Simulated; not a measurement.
# LiW: a trial structure relaxed, part 4 of 4

Where does LiW go from the start given, PbS type (C2/m, No. 12)?

DFT PBE, scalar-relativistic, plane waves, PAW. Earlier steps stand in the parts before.

## 5. The relaxation

The input, input.yaml:

```yaml
crystal:
  lattice:
    - [3.2610939922, 0.0, 0.0]
    - [0.0, 3.2610939922, 0.0]
    - [0.0, 0.0, 6.2803943141]
  atoms:
    - { symbol: Li, position: [0.0, 0.5, 0.8768504377] }
    - { symbol: Li, position: [0.5, 0.0, 0.1231495623] }
    - { symbol: W, position: [0.5, 0.0, 0.5918737693] }
    - { symbol: W, position: [0.0, 0.5, 0.4081262307] }
basis:
  ecutwfc: 420
kpoints:
  mp_grid: { grid: [14, 14, 8] }
hamiltonian:
  xc: pbe
scf:
  occupations: { method: gaussian, width: 0.1 }
output:
  forces: true
  stress: true
  eigenvalues: true
relax:
  adjacent_minimum: "off"
  f_tol: 0.01
  max_steps: 80
  cell: { stress_tol: 0.05 }
```

Command:

```bash
$ dft run input.yaml --threads 1 --pin off --max-ram 2560MiB --backend cpu --events-out ev --progress --plain --runs-dir out
```

What it wrote:

```text
Warning: RAYON_NUM_THREADS=1 ignored (pool sized by the plan → 1); use --threads N
Engine: dft, aarch64-unknown-linux-gnu
Pseudopotentials: kind: paw
Pseudopotential: Li, paw, valence charge 3, recommended cutoff 420 eV (normal), Li.paw
Pseudopotential: W, paw, valence charge 14, recommended cutoff 420 eV (normal), W.paw
Functional definition: PBE
  parameter kappa = 0.804
  parameter beta = 0.06672455060314922
  exchange = pbe_x(kappa = kappa, mu = beta*pi^2/3)
  correlation = pbe_c(beta = beta)
Crystal: 4 atoms, lattice volume = 66.790 Å³
Basis set: ecut = 420 eV, 1301 PW (Γ), exchange–correlation on 48×48×90 points (8 copies of the dense FFT grid, shifted against one another)
Bands: 21, of which v1, the nominal top of the filled ones, is band 17 counted from 1 (16 counted from 0)
Symmetry: 16 space group operations
Space group: P4/nmm (ITA 129), of the structure as read, at distance tolerance 4.1e-5 Å
k-points: 180 of 1568
Non-local potential: Li, projectors of the file, l = 0: 3, l = 1: 2, l = 2: 1
Non-local potential: W, projectors of the file, l = 0: 3, l = 1: 2, l = 2: 2, l = 3: 1
PAW form: soft (Blöchl's): semilocal exchange-correlation on the pseudo side does not see the compensation charge
PAW one-centre angular grid: Li, 110 points (default); XC on 64 Gauss nodes
PAW one-centre angular grid: W, 590 points (default); XC on 64 Gauss nodes
Initial density: superposition of atomic densities (neutral atoms: chi_scale 0, normalization atom), corrected by the library's trained network
Initial wavefunctions: pseudopotential atomic-orbital guess
Functional: x = pbe(κ = 0.804, μ = 0.2195149727645171), c = pbe(β = 0.06672455060314922)
SCF iter   1: F=—  HF=-21176.921776 eV  |F-HF|=—  |Δ(HF+E_count)|=         —  Δρ=5.62e-3  dr2=9.87e-2  ethr=1.77e-3  ⟨swp⟩=4.6  Hψ=16472  notcnv=0
preconditioner: auto → Kerker (q_TF=auto, 2.438 Å⁻¹)  [metal: Δε(μ)=0.016 eV  Ē_g=4.140 eV  σ=0.100 eV  W_gap=0.09  n_scr=16 (ndim 8)  ℏωp=17.0 eV  f_vac=0.000  D(μ)=3.35/eV (n_scr^D=38)]
SCF iter   2: F=—  HF=-21176.913558 eV  |F-HF|=—  |Δ(HF+E_count)|=   8.22e-3  Δρ=3.26e-3  dr2=3.62e-2  ethr=2.90e-4  ⟨swp⟩=1.0  Hψ=5220  notcnv=0
SCF iter   3: F=—  HF=-21176.908668 eV  |F-HF|=—  |Δ(HF+E_count)|=   4.89e-3  Δρ=5.23e-4  dr2=4.26e-4  ethr=1.06e-4  ⟨swp⟩=2.0  Hψ=4340  notcnv=0
SCF iter   4: F=—  HF=-21176.908543 eV  |F-HF|=—  |Δ(HF+E_count)|=   1.25e-4  Δρ=1.41e-4  dr2=2.78e-5  ethr=1.25e-6  ⟨swp⟩=2.0  Hψ=4985  notcnv=0
SCF iter   5: F=—  HF=-21176.908535 eV  |F-HF|=—  |Δ(HF+E_count)|=   7.67e-6  Δρ=3.57e-5  dr2=1.17e-6  ethr=8.17e-8  ⟨swp⟩=2.2  Hψ=4934  notcnv=0
SCF iter   6: F=-21176.908535 eV  HF=-21176.908535 eV  |F-HF|=2.52e-9  |Δ(HF+E_count)|=   1.92e-7  Δρ=9.13e-6  dr2=5.77e-8  ethr=2.94e-10  ⟨swp⟩=6.4  Hψ=16981  notcnv=0
SCF 1 converged in 6 iterations: F = -21176.908535 eV  dr2 = 5.77e-8
relax step   1: F+E_penalty+E_count = -21176.90853465 eV  Δ(F+E_penalty+E_count) = +0.000e0 eV  max|allowed force component| = 1.919e-1 eV/Å  Δτ_max = 0.0000 Å  P = -0.042 GPa  Ω = 66.790 Å³  (6 SCF iters, dr2 threshold 1.00e-7 eV, accepted)
Crystal: 4 atoms, lattice volume = 65.849 Å³
Basis set: ecut = 420 eV, 1261 PW (Γ), exchange–correlation on 48×48×90 points (8 copies of the dense FFT grid, shifted against one another)
Initial density: handed on by an earlier stage of this run
Initial wavefunctions: those handed on with the density
iter 1 solved again at ethr=1.32e-5 eV; its pass at ethr=3.10e-3 eV (dr2=4.48e-3 eV) is discarded
SCF iter   1: F=—  HF=-21176.903224 eV  |F-HF|=—  |Δ(HF+E_count)|=         —  Δρ=3.47e-3  dr2=4.32e-3  ethr=1.32e-5  ⟨swp⟩=1.8  Hψ=19383  notcnv=0
preconditioner: auto → Kerker (q_TF=auto, 2.444 Å⁻¹)  [metal: Δε(μ)=0.013 eV  Ē_g=4.138 eV  σ=0.100 eV  W_gap=0.07  n_scr=16 (ndim 8)  ℏωp=17.1 eV  f_vac=0.000  D(μ)=3.50/eV (n_scr^D=38)]
SCF iter   2: F=—  HF=-21176.902857 eV  |F-HF|=—  |Δ(HF+E_count)|=   3.67e-4  Δρ=1.97e-3  dr2=1.58e-3  ethr=1.27e-5  ⟨swp⟩=1.0  Hψ=3780  notcnv=0
SCF iter   3: F=—  HF=-21176.902702 eV  |F-HF|=—  |Δ(HF+E_count)|=   1.55e-4  Δρ=1.95e-4  dr2=4.34e-5  ethr=4.65e-6  ⟨swp⟩=1.4  Hψ=3876  notcnv=0
SCF iter   4: F=—  HF=-21176.902693 eV  |F-HF|=—  |Δ(HF+E_count)|=   9.52e-6  Δρ=5.10e-5  dr2=2.23e-6  ethr=1.28e-7  ⟨swp⟩=2.5  Hψ=5913  notcnv=0
iter 5 did not close the SCF: its close was put off for the readings that it lacked (scf_convergence_deferred on its scf_iter line)
SCF iter   5: F=-21176.902693 eV  HF=-21176.902693 eV  |F-HF|=5.60e-9  |Δ(HF+E_count)|=   1.55e-8  Δρ=1.03e-5  dr2=6.55e-8  ethr=6.55e-9  ⟨swp⟩=1.9  Hψ=4179  notcnv=0
SCF iter   6: F=-21176.902693 eV  HF=-21176.902693 eV  |F-HF|=4.98e-10  |Δ(HF+E_count)|=   1.36e-8  Δρ=2.58e-6  dr2=4.37e-9  ethr=1.93e-10  ⟨swp⟩=2.1  Hψ=11968  notcnv=0
SCF 2 converged in 6 iterations: F = -21176.902693 eV  dr2 = 4.37e-9
relax step   2: F+E_penalty+E_count = -21176.90269256 eV  Δ(F+E_penalty+E_count) = +5.842e-3 eV  max|allowed force component| = 3.924e-1 eV/Å  Δτ_max = 0.0288 Å  P = -0.078 GPa  Ω = 65.849 Å³  energy of the carried Pulay correction = +1.965e-4 eV  (6 SCF iters, dr2 threshold 4.00e-7 eV, rejected (line search))
Crystal: 4 atoms, lattice volume = 66.468 Å³
iter 1 solved again at ethr=6.28e-6 eV; its pass at ethr=3.10e-3 eV (dr2=2.13e-3 eV) is discarded
SCF iter   1: F=—  HF=-21176.911549 eV  |F-HF|=—  |Δ(HF+E_count)|=         —  Δρ=2.26e-3  dr2=2.14e-3  ethr=6.28e-6  ⟨swp⟩=1.7  Hψ=19376  notcnv=0
preconditioner: auto → Kerker (q_TF=auto, 2.440 Å⁻¹)  [metal: Δε(μ)=0.006 eV  Ē_g=4.160 eV  σ=0.100 eV  W_gap=0.04  n_scr=16 (ndim 8)  ℏωp=17.0 eV  f_vac=0.000  D(μ)=3.35/eV (n_scr^D=38)]
SCF iter   2: F=—  HF=-21176.911375 eV  |F-HF|=—  |Δ(HF+E_count)|=   1.74e-4  Δρ=1.29e-3  dr2=7.93e-4  ethr=6.28e-6  ⟨swp⟩=1.0  Hψ=3780  notcnv=0
SCF iter   3: F=—  HF=-21176.911297 eV  |F-HF|=—  |Δ(HF+E_count)|=   7.83e-5  Δρ=1.35e-4  dr2=2.32e-5  ethr=2.33e-6  ⟨swp⟩=1.5  Hψ=3907  notcnv=0
SCF iter   4: F=—  HF=-21176.911291 eV  |F-HF|=—  |Δ(HF+E_count)|=   5.42e-6  Δρ=3.76e-5  dr2=1.34e-6  ethr=6.83e-8  ⟨swp⟩=2.4  Hψ=5280  notcnv=0
SCF iter   5: F=—  HF=-21176.911292 eV  |F-HF|=—  |Δ(HF+E_count)|=   2.63e-7  Δρ=7.69e-6  dr2=3.85e-8  ethr=3.93e-9  ⟨swp⟩=1.9  Hψ=4279  notcnv=0
SCF iter   6: F=—  HF=-21176.911292 eV  |F-HF|=—  |Δ(HF+E_count)|=   6.45e-9  Δρ=2.00e-6  dr2=2.69e-9  ethr=1.13e-10  ⟨swp⟩=2.1  Hψ=6206  notcnv=0
SCF iter   7: F=—  HF=-21176.911292 eV  |F-HF|=—  |Δ(HF+E_count)|=  4.84e-10  Δρ=3.72e-7  dr2=6.98e-11  ethr=7.92e-12  ⟨swp⟩=2.4  Hψ=5651  notcnv=0
SCF iter   8: F=-21176.911292 eV  HF=-21176.911292 eV  |F-HF|=3.64e-12  |Δ(HF+E_count)|=  1.09e-11  Δρ=7.38e-8  dr2=3.39e-12  ethr=1.00e-12  ⟨swp⟩=4.2  Hψ=12046  notcnv=0
SCF 3 converged in 8 iterations: F = -21176.911292 eV  dr2 = 3.39e-12
relax step   3: F+E_penalty+E_count = -21176.91129152 eV  Δ(F+E_penalty+E_count) = -2.757e-3 eV  max|allowed force component| = 7.401e-3 eV/Å  Δτ_max = 0.0094 Å  P = +0.032 GPa  Ω = 66.468 Å³  energy of the carried Pulay correction = +6.706e-5 eV  (8 SCF iters, accepted)
Crystal: 4 atoms, lattice volume = 66.510 Å³
iter 1 solved again at ethr=6.87e-8 eV; its pass at ethr=3.10e-3 eV (dr2=2.34e-5 eV) is discarded
SCF iter   1: F=—  HF=-21176.911307 eV  |F-HF|=—  |Δ(HF+E_count)|=         —  Δρ=1.07e-4  dr2=2.44e-5  ethr=6.87e-8  ⟨swp⟩=2.4  Hψ=18579  notcnv=0
preconditioner: auto → Kerker (q_TF=auto, 2.440 Å⁻¹)  [metal: Δε(μ)=0.005 eV  Ē_g=4.159 eV  σ=0.100 eV  W_gap=0.03  n_scr=16 (ndim 8)  ℏωp=17.0 eV  f_vac=0.000  D(μ)=3.35/eV (n_scr^D=38)]
SCF iter   2: F=—  HF=-21176.911305 eV  |F-HF|=—  |Δ(HF+E_count)|=   1.86e-6  Δρ=5.88e-5  dr2=8.34e-6  ethr=6.87e-8  ⟨swp⟩=1.1  Hψ=3797  notcnv=0
SCF iter   3: F=—  HF=-21176.911300 eV  |F-HF|=—  |Δ(HF+E_count)|=   5.26e-6  Δρ=1.10e-5  dr2=3.46e-7  ethr=2.45e-8  ⟨swp⟩=1.8  Hψ=4021  notcnv=0
iter 4 did not close the SCF: its close was put off for the readings that it lacked (scf_convergence_deferred on its scf_iter line)
SCF iter   4: F=-21176.911300 eV  HF=-21176.911300 eV  |F-HF|=2.73e-9  |Δ(HF+E_count)|=   9.33e-8  Δρ=4.10e-6  dr2=1.15e-8  ethr=1.02e-9  ⟨swp⟩=1.8  Hψ=4033  notcnv=0
iter 5 did not close the SCF: its close was put off for the readings that it lacked (scf_convergence_deferred on its scf_iter line)
SCF iter   5: F=-21176.911300 eV  HF=-21176.911300 eV  |F-HF|=9.97e-10  |Δ(HF+E_count)|=   1.44e-9  Δρ=9.46e-7  dr2=1.47e-9  ethr=3.39e-11  ⟨swp⟩=2.7  Hψ=6288  notcnv=0
SCF iter   6: F=-21176.911300 eV  HF=-21176.911300 eV  |F-HF|=3.64e-12  |Δ(HF+E_count)|=  4.37e-11  Δρ=1.76e-7  dr2=1.50e-11  ethr=4.32e-12  ⟨swp⟩=1.9  Hψ=10478  notcnv=0
SCF 4 converged in 6 iterations: F = -21176.911300 eV  dr2 = 1.50e-11
relax step   4: F+E_penalty+E_count = -21176.91129997 eV  Δ(F+E_penalty+E_count) = -8.449e-6 eV  max|allowed force component| = 2.912e-3 eV/Å  Δτ_max = 0.0009 Å  P = -0.003 GPa  Ω = 66.510 Å³  energy of the carried Pulay correction = +5.816e-5 eV  (6 SCF iters, dr2 threshold 1.56e-8 eV, accepted)
Initial wavefunctions: pseudopotential atomic-orbital guess (no wavefunctions were taken with the density)
iter 1 solved again at ethr=3.59e-7 eV; its pass at ethr=3.10e-3 eV (dr2=1.22e-4 eV) is discarded
SCF iter   1: F=—  HF=-21176.911241 eV  |F-HF|=—  |Δ(HF+E_count)|=         —  Δρ=1.82e-5  dr2=2.44e-8  ethr=3.59e-7  ⟨swp⟩=3.0  Hψ=24295  notcnv=0
eigensolver tolerance schedule: the retry pair's looser diagonalisation over-reported the residual by 4985.23 of it (diagonalisation noise at 1.36 of the residual, at the tolerance the schedule requests for it); recorded, not acted on — ethr = c·dr2/N_el stays at c = 1.0e-1
preconditioner: auto → Kerker (q_TF=auto, 2.440 Å⁻¹)  [metal: Δε(μ)=0.003 eV  Ē_g=4.159 eV  σ=0.100 eV  W_gap=0.02  n_scr=16 (ndim 8)  ℏωp=17.0 eV  f_vac=0.000  D(μ)=3.35/eV (n_scr^D=38)]
SCF iter   2: F=—  HF=-21176.911240 eV  |F-HF|=—  |Δ(HF+E_count)|=   1.28e-6  Δρ=9.00e-6  dr2=4.70e-9  ethr=7.19e-11  ⟨swp⟩=3.0  Hψ=7767  notcnv=0
SCF iter   3: F=—  HF=-21176.911240 eV  |F-HF|=—  |Δ(HF+E_count)|=   1.57e-7  Δρ=2.74e-6  dr2=5.44e-10  ethr=1.38e-11  ⟨swp⟩=2.0  Hψ=6847  notcnv=0
iter 4 did not close the SCF: its close was put off for the readings that it lacked (scf_convergence_deferred on its scf_iter line)
SCF iter   4: F=-21176.911240 eV  HF=-21176.911240 eV  |F-HF|=2.55e-11  |Δ(HF+E_count)|=   1.41e-8  Δρ=1.36e-7  dr2=3.18e-11  ethr=1.60e-12  ⟨swp⟩=2.3  Hψ=6826  notcnv=0
iter 5 did not close the SCF: its close was put off for the readings that it lacked (scf_convergence_deferred on its scf_iter line)
SCF iter   5: F=-21176.911240 eV  HF=-21176.911240 eV  |F-HF|=1.82e-11  |Δ(HF+E_count)|=  1.46e-11  Δρ=6.10e-8  dr2=9.09e-12  ethr=1.00e-12  ⟨swp⟩=1.0  Hψ=3780  notcnv=0
iter 6 did not close the SCF: its close was put off for the readings that it lacked (scf_convergence_deferred on its scf_iter line)
SCF iter   6: F=-21176.911240 eV  HF=-21176.911240 eV  |F-HF|=7.28e-12  |Δ(HF+E_count)|=  1.09e-11  Δρ=2.62e-8  dr2=1.52e-12  ethr=1.00e-12  ⟨swp⟩=1.0  Hψ=3780  notcnv=0
iter 7 did not close the SCF: its close was put off for the readings that it lacked (scf_convergence_deferred on its scf_iter line)
SCF iter   7: F=-21176.911240 eV  HF=-21176.911240 eV  |F-HF|=3.64e-12  |Δ(HF+E_count)|=  3.64e-12  Δρ=5.19e-9  dr2=5.74e-14  ethr=1.00e-12  ⟨swp⟩=1.0  Hψ=3780  notcnv=0
SCF iter   8: F=-21176.911240 eV  HF=-21176.911240 eV  |F-HF|=0.00e0  |Δ(HF+E_count)|=  7.28e-12  Δρ=1.35e-9  dr2=4.42e-15  ethr=1.00e-12  ⟨swp⟩=1.2  Hψ=8316  notcnv=0
SCF 5 converged in 8 iterations: F = -21176.911240 eV  dr2 = 4.42e-15
relax step   5: F+E_penalty+E_count = -21176.91124023 eV  Δ(F+E_penalty+E_count) = +5.974e-5 eV  max|allowed force component| = 2.872e-3 eV/Å  Δτ_max = 0.0000 Å  P = -0.003 GPa  Ω = 66.510 Å³  stress off target by 1.19e-2 GPa  SCF on the basis re-selected at this cell (its energy is not comparable with the rows above)  (8 SCF iters)
basis re-selected at this cell: Δ(F+E_penalty+E_count) = +5.974e-5 eV, ΔP = +0.000 GPa vs the last step (what re-selecting the basis moved, of the pressure what is left beyond the Pulay correction that the steps carried, after the strain that the cell walked since its last selection, with what the two solves' SCF thresholds leave and, on support functions, any second-order correction that the steps lacked; it is no measure of the basis error at this ecutwfc). This SCF's stress stands 1.19e-2 GPa from its target on what of the cell is left free (relax.cell.stress_tol is 5.00e-2 GPa) and its largest allowed force component is 2.87e-3 eV/Å (relax.f_tol is 1.00e-2 eV/Å): within both
SCF converged after 8 iterations
Free energy (F): -21176.911240 eV
Harris-Foulkes:  -21176.911240 eV  (|F-HF|=0.00e0)
Internal energy: -21176.894484 eV  (E = F + TS)
E sigma→0 (E₀):  -21176.902862 eV
Entropy (-TS):   -0.016756 eV (-4.189 meV/atom)
Fermi energy:    11.149191 eV
--- Per-component energies (eV) ---
  E_band       = -585.451192
  E_kinetic    = 940.646445
  E_local      = -3213.729586  (includes V_loc(G=0)·N_el)
  E_nonlocal   = -60.856082
  E_hartree    = 1262.700119
  E_xc         = -552.133709
  E_vxc        = -501.105129  (∫ρ·V_xc dr)
  E_paw        = -17167.755669  (= ΣΔE_a)
  E_vpaw       = -275.806978  (= ΣTr[D̂ρ^β])
  E_aug_tail   = -0.000096  (compensation charges beyond the density's cutoff)
  E_ewald      = -2385.765906
  E_smearing   = -0.016756  (= −TS)
  E_closure    = 0.000000  (closes the sum)
  Σ components = -21176.911240   (vs F -21176.911240, Δ=0.00e0)
--- Forces (eV/Å), atoms counted from 1 ---
  atom   1  Li     0.00000000     0.00000000    -0.00027074
  atom   2  Li     0.00000000     0.00000000     0.00027074
  atom   3  W      0.00000000     0.00000000    -0.00287192
  atom   4  W      0.00000000     0.00000000     0.00287192
  max |Σ_I F_I| component: 0.00e0 eV/Å
--- Stress (GPa, compression-positive) ---
       -0.010611       0.000000       0.000000
        0.000000      -0.010611       0.000000
        0.000000       0.000000       0.011853
  P = ⅓ Tr σ = -0.0031 GPa (-0.031 kbar)
--- Band table (eV; the first three rows and the last of 180) ---
  k-point 0: bands = ["-62.5140", "-62.2722", "-34.3212", "-34.2848", "-27.0688", "-27.0688", "-26.8812", "-26.5406", "-26.1140", "-26.1140", "3.9552", "6.4667", "7.6441", "8.8752", "10.0409", "10.5771", "11.3480", "11.3480", "12.4817", "12.4817", "12.7072"]
  k-point 1: bands = ["-62.5140", "-62.2722", "-34.3212", "-34.2848", "-27.0687", "-27.0687", "-26.8812", "-26.5406", "-26.1140", "-26.1140", "3.9694", "6.4674", "7.6125", "8.7700", "10.0410", "10.6864", "11.3532", "11.3532", "12.4630", "12.4630", "12.7003"]
  k-point 2: bands = ["-62.5140", "-62.2722", "-34.3213", "-34.2847", "-27.0687", "-27.0687", "-26.8813", "-26.5405", "-26.1140", "-26.1140", "4.0050", "6.4689", "7.5247", "8.5793", "10.0412", "10.8898", "11.3664", "11.3664", "12.4182", "12.4182", "12.6839"]
  k-point 179: bands = ["-62.3811", "-62.3811", "-34.2961", "-34.2961", "-27.3906", "-27.3906", "-26.6851", "-26.6851", "-26.0943", "-26.0943", "7.6605", "7.6605", "9.6145", "9.6145", "9.6263", "9.6263", "12.3233", "12.3233", "13.1651", "13.1651", "14.3690"]
--- Relaxed structure (4 steps of the walk, 3 accepted, 1 SCFs on fresh bases) ---
  F+E_penalty+E_count = -21176.91124023 eV   max|allowed force component| = 2.872e-3 eV/Å   (the final SCF, on the basis selected at the relaxed cell)
  cell:  # Å, volume = 66.5105 Å³
    - [3.249079885338245, 7.498038631803949e-35, 0.0]
    - [7.498038631803949e-35, 3.249079885338245, 0.0]
    - [0.0, 0.0, 6.30041535496442]
  atoms:
    - { symbol: Li, position: [8.766390260561599e-36, 0.5, 0.8766064030845706] }
    - { symbol: Li, position: [0.5, 1.4346313008649323e-36, 0.12339359691542948] }
    - { symbol: W, position: [0.5, -1.3913760857634786e-36, 0.593366328841538] }
    - { symbol: W, position: [-7.382223377315033e-36, 0.5, 0.406633671158462] }
```

Wall time 71 s (1 thread of Arm Neoverse V2, shared host); peak memory 0.47 GiB.

Relaxation path:

```csv
step,energy from step 1 (eV/cell),largest force component (eV/Å),pressure (GPa),volume (Å³)
1,0.0000,0.1919,-0.04,66.79
2,0.0058,0.3924,-0.08,65.85
3,-0.0028,0.0074,0.03,66.47
4,-0.0028,0.0029,0.00,66.51
5,-0.0027,0.0029,0.00,66.51
```

Step 1 is the start. Step 5 repeats the geometry before it on a plane-wave basis chosen anew for that cell, so its energy need not be comparable with the rows above. Step 2 was tried and not accepted.

|  | before | after | change |
| --- | --- | --- | --- |
| a (Å) | 3.261 | 3.249 | -0.4 % |
| b (Å) | 3.261 | 3.249 | -0.4 % |
| c (Å) | 6.280 | 6.300 | +0.3 % |
| volume (Å³/atom) | 16.70 | 16.63 | -0.4 % |
| shortest distance (Å) | 2.579 | 2.581 | +0.1 % |
| space group (0.01 Å) | P4/nmm | P4/nmm | same |

The run keeps the 16 symmetry operations of the start, so it could not have lowered the symmetry.

## 6. Variant: ecutwfc 800 eV, dr2_threshold 1.0e-05

The input, input.yaml:

```yaml
crystal:
  lattice:
    - [3.2490798853, 0.0, 0.0]
    - [0.0, 3.2490798853, 0.0]
    - [0.0, 0.0, 6.300415355]
  atoms:
    - { symbol: Li, position: [0.0, 0.5, 0.8766064031] }
    - { symbol: Li, position: [0.5, 0.0, 0.1233935969] }
    - { symbol: W, position: [0.5, 0.0, 0.5933663288] }
    - { symbol: W, position: [0.0, 0.5, 0.4066336712] }
basis:
  ecutwfc: "800 eV"
kpoints:
  mp_grid: { grid: [14, 14, 8] }
hamiltonian:
  xc: pbe
scf:
  occupations: { method: gaussian, width: 0.1 }
  convergence: { dr2_threshold: 1.0e-05 }
output:
  forces: true
  eigenvalues: true
  stress: true
```

Command:

```bash
$ dft run input.yaml --threads 1 --pin off --max-ram 2560MiB --backend cpu --events-out ev --progress --plain --runs-dir out
```

What it wrote, cut to the lines that bear on the results:

```text
Warning: scf.convergence.dr2_threshold = 1e-5 eV is looser than this run's default, which is 1e-7 eV or tighter. The error in the forces grows as the threshold's square root, so leave the key out unless less accurate forces are enough
Warning: output.stress: scf.convergence.dr2_threshold = 1e-5 eV is looser than the 4e-10 eV advised for a printed stress (1e-10 eV for each atom of the cell: 4). What an SCF threshold leaves in a stress goes as its square root, and in the free energy as the threshold itself, and one [...]
Warning: RAYON_NUM_THREADS=1 ignored (pool sized by the plan → 1); use --threads N
[...]
[... 1 set-up line as earlier in the session ...]
[...]
SCF converged after 6 iterations
Free energy (F): -21176.914256 eV
[...]
E sigma→0 (E₀):  -21176.905878 eV
Entropy (-TS):   -0.016757 eV (-4.189 meV/atom)
Fermi energy:    11.149098 eV
[...]
--- Forces (eV/Å), atoms counted from 1 ---
  atom   1  Li     0.00000000     0.00000000    -0.00022766
  atom   2  Li     0.00000000     0.00000000     0.00022766
  atom   3  W      0.00000000     0.00000000    -0.00451264
  atom   4  W      0.00000000     0.00000000     0.00451264
[...]
--- Stress (GPa, compression-positive) ---
       -0.021764       0.000000       0.000000
        0.000000      -0.021764       0.000000
        0.000000       0.000000       0.005315
  P = ⅓ Tr σ = -0.0127 GPa (-0.127 kbar)
--- Band table (eV; the first three rows and the last of 180) ---
[... band rows left out ...]
[...]
```

Wall time 26 s (1 thread of Arm Neoverse V2, shared host); peak memory 0.71 GiB.

| run | ending | energy change | pressure (GPa) | gap (eV) | force (eV/Å) | cycles | time |
| --- | --- | --- | --- | --- | --- | --- | --- |
| step 5 | converged | 0 | 0.0 | 0.00 | 0.00 | - | 71 s |
| variant | converged | -0.8 meV/atom | 0.0 | 0.00 | 0.00 | 6 | 26 s |

Changing the cutoff and convergence setting moves the energy by -0.8 meV/atom. More plane waves (800 against 420 eV) lower the energy, so the reference carries about that much basis error.

## 7. Results

What follows sums up all 4 parts. Changes of volume or cell count from the first structure of part 1.

Formation energies count from the elements, computed with the same settings in runs not shown here.

```
                          quantity                                                                      value
                              cell  a = 3.249 Å, b = 3.249 Å, c = 6.300 Å, α = 90.00°, β = 90.00°, γ = 90.00°
                       space group                                                           P4/nmm (No. 129)
                            volume                                                              16.63 Å³/atom
                   gap on the mesh                                                               none (metal)
formation energy from the elements                                                             +0.530 eV/atom
```

In words: The structure ended in another space group than at the start: C2/m to P4/nmm. The formation energy of +0.53 eV/atom is positive, so the elements lie lower than this structure; another structure of the compound can lie lower. The runs treat W without spin-orbit coupling.
